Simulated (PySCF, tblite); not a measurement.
**C5H9N3Si2: geometry, infrared bands and NMR shifts**

Wanted: the infrared bands and NMR shifts of C5H9N3Si2 (`c1ccc([SiH]2N[SiH2]N2)nc1`), by calculation.

The runs use tblite 0.8.0 and PySCF 2.14.0, with density-fitted response routines of our own; the level of theory stands in each step. All values are computed, except where a source is named. Atoms are numbered from 0 throughout.

**1. The molecule as given**

19 atoms, charge 0, multiplicity 1; geometry from: force field or distance geometry start.

Bonds of the start (Å): C0–C1 1.38, C1–C2 1.39, C2–C3 1.41, C3–Si4 1.87, Si4–N5 1.71, N5–Si6 1.69, Si6–N7 1.70, C3–N8 1.35, N8–C9 1.34, C9–C0 1.39, N7–Si4 1.71, C0–H10 1.07, C1–H11 1.10, C2–H12 1.09, Si4–H13 1.47, N5–H14 1.02, Si6–H15 1.46, Si6–H16 1.48, N7–H17 1.01, C9–H18 1.09.

**2. Relaxing the molecule with GFN2-xTB**

Job settings and geometry (Å):

```
{"job": {"kind": "relax", "xc": "GFN2-xTB", "basis": "xTB"}, "charge": 0, "multiplicity": 1}
C      3.115300     0.217400    -0.568400
C      2.863300    -0.722000     0.412200
C      1.569200    -0.986700     0.830100
C      0.520900    -0.269100     0.213600
Si    -1.271900    -0.529600     0.682200
N     -2.086500     0.965400     0.881600
Si    -3.397900     0.379700    -0.015400
N     -2.251400    -0.659700    -0.714000
N      0.745900     0.653500    -0.750500
C      2.018000     0.878500    -1.114900
H      4.111900     0.437200    -0.902600
H      3.692900    -1.266000     0.878300
H      1.365400    -1.721100     1.609900
H     -1.609400    -1.517800     1.716200
H     -1.577700     1.617900     0.287000
H     -3.848500     1.384400    -0.974600
H     -4.364100    -0.346500     0.836900
H     -1.763800    -0.137000    -1.425800
H      2.158400     1.630700    -1.889300
```

On the command line:

```
$ OMP_NUM_THREADS=1 python probes_run.py task.json out
```

One launch serves the whole session: the jobs run in the order shown.

**Question.** This job is followed by: GFN2-xTB harmonic vibrations, gas phase; GIAO PBE0/pcSseg-1 NMR shielding, non-relativistic, gas phase. Predict these results of the whole session: strongest single infrared mode (GFN2-xTB); zero-point energy (GFN2-xTB); ¹³C shifts against TMS (PBE0/pcSseg-1); ¹H shifts against TMS (PBE0/pcSseg-1, means over atoms taken as alike); ²⁹Si shifts against TMS (PBE0/pcSseg-1); ¹⁵N shifts against NH3 (PBE0/pcSseg-1, means over atoms taken as alike); surface potential, least and greatest.

**Answer**, as computed:

```
                                                               quantity                                               value
                              strongest single infrared mode (GFN2-xTB)                               2246 cm⁻¹, 617 km/mol
                                           zero-point energy (GFN2-xTB)                                       82.4 kcal/mol
                                 ¹³C shifts against TMS (PBE0/pcSseg-1)               170.3, 156.1, 139.9, 135.7, 129.0 ppm
 ¹H shifts against TMS (PBE0/pcSseg-1, means over atoms taken as alike)  9.25, 7.91, 7.82, 7.40, 6.21, 6.08, 5.94, 0.00 ppm
                                ²⁹Si shifts against TMS (PBE0/pcSseg-1)                                    -14.3, -15.0 ppm
¹⁵N shifts against NH3 (PBE0/pcSseg-1, means over atoms taken as alike)                                     382.9, 23.0 ppm
                                  surface potential, least and greatest                                  -1.70 V and 1.29 V
```

What this shows: Relaxing lowered the energy by 1.608 eV in 84 steps; the close pair that moved most is Si4–Si6, from 2.415 to 2.593 Å. No mode is imaginary among the 51: a minimum at this level. The strongest single mode, at 2246 cm⁻¹, moves mainly H16. Unscaled tight-binding wavenumbers are off by several per cent, some by more. Its intensities can rank the bands wrongly. At PBE0/pcSseg-1: The widest tensor belongs to N8: span 790 ppm, with a paramagnetic part of -447 ppm. NICS(1)zz of -28 ppm above the planar ring from C0 marks a diatropic (aromatic) ring current. At PBE0/pcSseg-1, counted by nearest atom on the grid, the HOMO lies on N5, N7 about 40 % each, the LUMO on C3 20 %; N8 17 %.

Wall times with 19 atoms in the input: PBE0/pcSseg-1 NMR shielding in PySCF, 58 s, on one thread of Arm Neoverse V1. The hosts were shared with other jobs, which can slow a run.
